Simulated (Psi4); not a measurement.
# One shape, several levels: C6H10OS (SMILES CS/C(C)=C/C(C)=O)

Aim: a comparison of 3 runs (M06-L/def2-SVP, PBE0/def2-SVP, r2SCAN/def2-SVP) of C6H10OS. 

The calculation is run with Psi4 1.11.

## 1. The structure to begin with

The species is C6H10OS (18 atoms), meant as a singlet with charge 0. SMILES: `CS/C(C)=C/C(C)=O`. The shape is that of a PBE0-D4/def2-TZVP optimisation. This is one conformer, not always the lowest.

Some bond lengths: C1–S2 1.795 Å, S2–C3 1.747 Å, C3–C4 1.488 Å, C3–C5 1.350 Å, C5–C6 1.466 Å, C6–C7 1.510 Å, C6–O8 1.217 Å, C1–H9 1.089 Å, C1–H10 1.090 Å, C1–H11 1.089 Å, C4–H12 1.093 Å, C4–H13 1.087 Å, C4–H14 1.093 Å, C5–H15 1.087 Å, C7–H16 1.094 Å, C7–H17 1.088 Å. Some angles: C1–S2–C3 105.1°, S2–C3–C4 119.1°, S2–C3–C5 115.7°, C4–C3–C5 125.2°, C3–C5–C6 127.2°, C5–C6–C7 114.3°, C5–C6–O8 125.3°, C7–C6–O8 120.4°, S2–C1–H9 112.1°, S2–C1–H10 104.9°.

## 2. Energy and forces at M06-L/def2-SVP (run 1)

Input file job.py:

```python
import psi4

psi4.set_memory('2200 MB')
psi4.set_num_threads(1)
psi4.core.set_output_file('output.dat', False)

mol = psi4.geometry("""
C      5.60899060     2.68227726     0.11706853
S      2.39375388     3.25356037    -0.79716207
C      0.77637508     0.47740151    -0.03461978
C      2.20001915    -1.66719198     1.09927258
C     -1.72293890     0.47653224    -0.54665997
C     -3.52186368    -1.58531014    -0.10877264
C     -6.20117407    -0.99159599    -0.88860592
O     -3.00118744    -3.63381106     0.79878723
H      5.79121689     2.35673414     2.14164551
H      6.61334224     4.41630885    -0.36352661
H      6.44753767     1.12380123    -0.93452626
H      3.71034496    -2.28481117    -0.16835570
H      0.92507763    -3.23706306     1.45658200
H      3.09147856    -1.08935152     2.87138215
H     -2.52902047     2.17388424    -1.37577731
H     -6.27360727    -0.52218802    -2.90046504
H     -7.41160035    -2.60956060    -0.50741036
H     -6.89672557     0.66034590     0.14120034
units bohr
symmetry c1
""")

psi4.set_options({
    'basis': 'def2-SVP',
    'puream': True,
    'e_convergence': 1e-09,
    'd_convergence': 1e-08,
    'scf_type': 'direct',
    'dft_radial_points': 99,
    'dft_spherical_points': 590,
})

energy_value, wavefunction = psi4.gradient("m06-l", return_wfn=True)
psi4.oeprop(wavefunction, "WIBERG_LOWDIN_INDICES", "QUADRUPOLE", "LOWDIN_CHARGES")
print('gradient / Eh bohr^-1')
print(energy_value.np.round(6))
print(f'energy = {wavefunction.energy():.10f} Eh')
```

On the command line:

```console
$ python job.py
```

output.dat:

```text
[...]
  Running in c1 symmetry.
[...]
  Nuclear repulsion =  430.708453915964355
[...]
  Multiplicity = 1
[...]
  Nalpha       = 35
  Nbeta        = 35
[...]
    Number of basis functions: 166
[...]
   @DF-RKS iter   1:  -706.92978751256294    3.13215e-02   6.90964e-03 DIIS/ADIIS
[...]
   @RKS iter  22:  -707.67034750899325   -2.95586e-12   4.16092e-09 DIIS
[...]
    Orbital Energies [Eh]
    ---------------------
    Doubly Occupied:
       1A    -88.516171     2A    -18.938424     3A    -10.130199
       4A    -10.111755     5A    -10.101991     6A    -10.065011
       7A    -10.053386     8A    -10.051997     9A     -7.913031
      10A     -5.827874    11A     -5.822696    12A     -5.816343
      13A     -0.979846    14A     -0.809265    15A     -0.736403
      16A     -0.703632    17A     -0.661738    18A     -0.625989
      19A     -0.532512    20A     -0.465370    21A     -0.453488
      22A     -0.421622    23A     -0.420283    24A     -0.399898
      25A     -0.393713    26A     -0.386451    27A     -0.375296
      28A     -0.368695    29A     -0.342928    30A     -0.336521
      31A     -0.322574    32A     -0.301634    33A     -0.283394
      34A     -0.201619    35A     -0.201375
[...]
  @RKS Final Energy:  -707.67034750899325
   => Energetics <=
    Nuclear Repulsion Energy =            430.7084539159643555
    One-Electron Energy =               -1823.1016461747333324
    Two-Electron Energy =                 755.2849051334577553
    DFT Exchange-Correlation Energy =     -70.5620603836820095
    Empirical Dispersion Energy =           0.0000000000000000
    VV10 Nonlocal Energy =                  0.0000000000000000
    Total Energy =                       -707.6703475089932454
[...]
  -Total Gradient:
     Atom            X                  Y                   Z
    ------   -----------------  -----------------  -----------------
       1        0.004321880075    -0.001026606294     0.001341447705
       2       -0.000207497111    -0.005596788959     0.002186298215
       3       -0.009330904922     0.003306991150    -0.003259957070
       4        0.002017162430    -0.005317641908     0.002534758469
       5        0.009273530990     0.004019330690     0.000335003437
       6        0.003467461796    -0.005709076417     0.002931258414
       7       -0.005331584998     0.000424013684    -0.001225097062
       8       -0.002629781748     0.008982003022    -0.004051401128
       9       -0.001389455439     0.000984896745    -0.005057185865
      10       -0.002782750029    -0.002670188186     0.000485803934
      11       -0.002935176890     0.003884277823     0.002184688335
      12       -0.003495133614     0.001780985813     0.001888339741
[...]
 Multipole Moments:
 ------------------------------------------------------------------------------------
     Multipole            Electronic (a.u.)      Nuclear  (a.u.)        Total (a.u.)
 ------------------------------------------------------------------------------------
 L = 1.  Multiply by 2.5417464519 to convert [e a0] to [Debye]
 Dipole X            :         -0.9153690            1.8343718            0.9190027
 Dipole Y            :          1.7519762           -0.9893484            0.7626278
 Dipole Z            :         -0.9123713            0.8088360           -0.1035353
 Magnitude           :                                                    1.1987021
 L = 2.  Multiply by 1.3450342976 to convert [e a0^2] to [Debye ang]
 Quadrupole XX       :      -1033.1674890          999.4378981          -33.7295909
 Quadrupole XY       :       -397.1182946          395.4383731           -1.6799216
[...]
```

On the terminal:

```text
gradient / Eh bohr^-1
[[ 0.004322 -0.001027  0.001341]
 [-0.000207 -0.005597  0.002186]
 [-0.009331  0.003307 -0.00326 ]
 [ 0.002017 -0.005318  0.002535]
 [ 0.009274  0.004019  0.000335]
 [ 0.003467 -0.005709  0.002931]
 [-0.005332  0.000424 -0.001225]
 [-0.00263   0.008982 -0.004051]
 [-0.001389  0.000985 -0.005057]
 [-0.002783 -0.00267   0.000486]
 [-0.002935  0.003884  0.002185]
 [-0.003495  0.001781  0.001888]
 [ 0.002417  0.003869 -0.001033]
 [-0.002374 -0.000394 -0.003646]
 [ 0.002113 -0.005254  0.0025  ]
 [ 0.001225 -0.001228  0.003629]
 [ 0.003362  0.003049 -0.000505]
 [ 0.002211 -0.003121 -0.001241]]
energy = -707.6703475090 Eh
```

It took 3.3 min on 1 thread of INTEL XEON PLATINUM 8581C at 2.30GHz (Emerald Rapids), shared host; peak memory 1.7 GiB.

## 3. Energy and gradient at PBE0/def2-SVP (run 2)

Input file c6h10os.in:

```
memory 2.2 GB

molecule {
  C      2.968150     1.419400     0.061950
  S      1.266720     1.721710    -0.421840
  C      0.410840     0.252630    -0.018320
  C      1.164200    -0.882240     0.581710
  C     -0.911740     0.252170    -0.289280
  C     -1.863690    -0.838910    -0.057560
  C     -3.281520    -0.524730    -0.470230
  O     -1.588160    -1.922930     0.422700
  H      3.064580     1.247130     1.133310
  H      3.499630     2.337010    -0.192370
  H      3.411890     0.594690    -0.494530
  H      1.963430    -1.209070    -0.089090
  H      0.489530    -1.712980     0.770790
  H      1.635940    -0.576460     1.519470
  H     -1.338300     1.150370    -0.728030
  H     -3.319850    -0.276330    -1.534860
  H     -3.922050    -1.380920    -0.268510
  H     -3.649590     0.349440     0.074720
  units angstrom
  symmetry c1
}

set globals {
  puream true
  e_convergence 1e-09
  d_convergence 1e-08
  scf_type direct
  dft_radial_points 99
  dft_spherical_points 590
}

E, wfn = gradient('pbe0/def2-SVP', return_wfn=True)
oeprop(wfn, 'QUADRUPOLE', 'LOWDIN_CHARGES', 'WIBERG_LOWDIN_INDICES')
```

On the command line:

```console
$ psi4 c6h10os.in c6h10os.out -n 1
```

c6h10os.out, cut to the lines that bear on the results:

```text
[...]
  Running in c1 symmetry.
[...]
  Nuclear repulsion =  430.708453882763649
[...]
  Multiplicity = 1
[...]
  Nalpha       = 35
  Nbeta        = 35
[...]
    Number of basis functions: 166
[...]
   @DF-RKS iter   1:  -706.63406299601616   -4.32473e-02   6.17089e-03 ADIIS/DIIS
[...]
   @RKS iter  19:  -707.20441616164840   -9.09495e-13   3.58774e-09 DIIS
[...]
  @RKS Final Energy:  -707.20441616164840
   => Energetics <=
    Nuclear Repulsion Energy =            430.7084538827636493
    One-Electron Energy =               -1822.9845206411694107
    Two-Electron Energy =                 738.1472078486606279
    DFT Exchange-Correlation Energy =     -53.0755572519032910
    Empirical Dispersion Energy =           0.0000000000000000
    VV10 Nonlocal Energy =                  0.0000000000000000
    Total Energy =                       -707.2044161616483962
[...]
  -Total Gradient:
     Atom            X                  Y                   Z
    ------   -----------------  -----------------  -----------------
       1        0.003182854942    -0.000665105914     0.000942048521
       2        0.000561700404    -0.005239255409     0.002222465780
       3       -0.006019427702     0.001473943583    -0.001863612746
       4        0.000705587879    -0.002320042565     0.001084340448
       5        0.004684847700     0.001896222045     0.000223998912
       6        0.002180656087     0.001634973359    -0.000204157195
       7       -0.003016615554     0.000166344075    -0.000650122767
       8       -0.001176373151     0.002596504583    -0.001259156300
       9       -0.001049309697     0.000976604048    -0.006085131023
      10       -0.002989881624    -0.004653810694     0.001234200518
      11       -0.002980534723     0.004597947675     0.002990261486
      12       -0.003911466126     0.001866773084     0.003179775976
[...]
```

It took 1.8 min on 1 thread of INTEL XEON PLATINUM 8581C at 2.30GHz (Emerald Rapids), shared host; peak memory 1.5 GiB.

## 4. Energy and gradient at r2SCAN/def2-SVP (run 3)

Input file job.in:

```
memory 2200 mb

molecule system {
  0 1
  C      5.60899060     2.68227726     0.11706853
  S      2.39375388     3.25356037    -0.79716207
  C      0.77637508     0.47740151    -0.03461978
  C      2.20001915    -1.66719198     1.09927258
  C     -1.72293890     0.47653224    -0.54665997
  C     -3.52186368    -1.58531014    -0.10877264
  C     -6.20117407    -0.99159599    -0.88860592
  O     -3.00118744    -3.63381106     0.79878723
  H      5.79121689     2.35673414     2.14164551
  H      6.61334224     4.41630885    -0.36352661
  H      6.44753767     1.12380123    -0.93452626
  H      3.71034496    -2.28481117    -0.16835570
  H      0.92507763    -3.23706306     1.45658200
  H      3.09147856    -1.08935152     2.87138215
  H     -2.52902047     2.17388424    -1.37577731
  H     -6.27360727    -0.52218802    -2.90046504
  H     -7.41160035    -2.60956060    -0.50741036
  H     -6.89672557     0.66034590     0.14120034
  units bohr
  symmetry c1
}

set {
  basis                def2-SVP
  reference            rks
  puream               true
  e_convergence        1e-09
  d_convergence        1e-08
  scf_type             direct
  dft_radial_points    99
  dft_spherical_points 590
}

E, wfn = gradient("r2scan", return_wfn=True)
oeprop(wfn, "QUADRUPOLE", "LOWDIN_CHARGES", "MULLIKEN_CHARGES")
```

On the command line:

```console
$ psi4 job.in job.out -n 1
```

job.out, cut to the lines that bear on the results:

```text
[...]
  Running in c1 symmetry.
[...]
  Nuclear repulsion =  430.708453915964355
[...]
  Multiplicity = 1
[...]
  Nalpha       = 35
  Nbeta        = 35
[...]
    Number of basis functions: 166
[...]
   @DF-RKS iter   1:  -706.70274844746382    1.70353e-01   7.22170e-03 ADIIS/DIIS
[...]
   @RKS iter  21:  -707.49677761799740   -4.77485e-12   9.51399e-09 DIIS
[...]
  @RKS Final Energy:  -707.49677761799740
   => Energetics <=
    Nuclear Repulsion Energy =            430.7084539159643555
    One-Electron Energy =               -1822.9423782770581965
    Two-Electron Energy =                 755.0653233292061941
    DFT Exchange-Correlation Energy =     -70.3281765861098052
    Empirical Dispersion Energy =           0.0000000000000000
    VV10 Nonlocal Energy =                  0.0000000000000000
    Total Energy =                       -707.4967776179973953
[...]
  -Total Gradient:
     Atom            X                  Y                   Z
    ------   -----------------  -----------------  -----------------
       1        0.000923135429    -0.000550280384     0.000425359220
       2        0.002159686548    -0.007447032221     0.003437039867
       3       -0.010305149322     0.001975702856    -0.002942002289
       4        0.000129305945    -0.001767824933     0.000746007428
       5        0.010905879892     0.001714002304     0.001572537930
       6        0.002012236110    -0.006303441844     0.002872000732
       7       -0.001067211681    -0.000310059248    -0.000064794314
       8       -0.003469310625     0.012893234782    -0.005755605073
       9       -0.001025838119     0.001143156590    -0.006505698068
      10       -0.003185116144    -0.004759605337     0.001235743937
      11       -0.003088661603     0.005005907737     0.003162151072
      12       -0.004528485264     0.001982402259     0.003305260122
[...]
```

Wall time 3.4 min (1 thread of INTEL XEON PLATINUM 8581C at 2.30GHz (Emerald Rapids), shared host); peak memory 1.7 GiB.

## 5. Overview of the runs

| run | level | energy (Eh) | dipole moment (D) | HOMO energy (eV) | LUMO energy (eV) | wall time |
| --- | --- | --- | --- | --- | --- | --- |
| 1 | M06-L/def2-SVP | -707.670348 | 3.05 | -5.48 | -1.90 | 3.3 min |
| 2 | PBE0/def2-SVP | -707.204416 | 2.95 | -6.31 | -1.19 | 1.8 min |
| 3 | r2SCAN/def2-SVP | -707.496778 | 3.12 | -5.45 | -1.96 | 3.4 min |

## 6. Results

| quantity | value |
| --- | --- |
| run 3: total energy | -707.49678 Eh |
| run 3: dipole moment | 3.12 D |
| run 3: HOMO energy | -5.45 eV |
| run 3: LUMO energy | -1.96 eV |
| run 3: HOMO–LUMO gap | 3.49 eV |
| run 3: largest force on an atom | 0.748 eV/Å |

The dipole moment (its size) runs from 2.95 D (PBE0/def2-SVP) to 3.12 D (r2SCAN/def2-SVP). The HOMO–LUMO gap runs from 3.49 eV (r2SCAN/def2-SVP) to 5.11 eV (PBE0/def2-SVP). Totals of different functionals can't be ranked against each other. All runs together took 8.5 min, the longest 3.4 min.
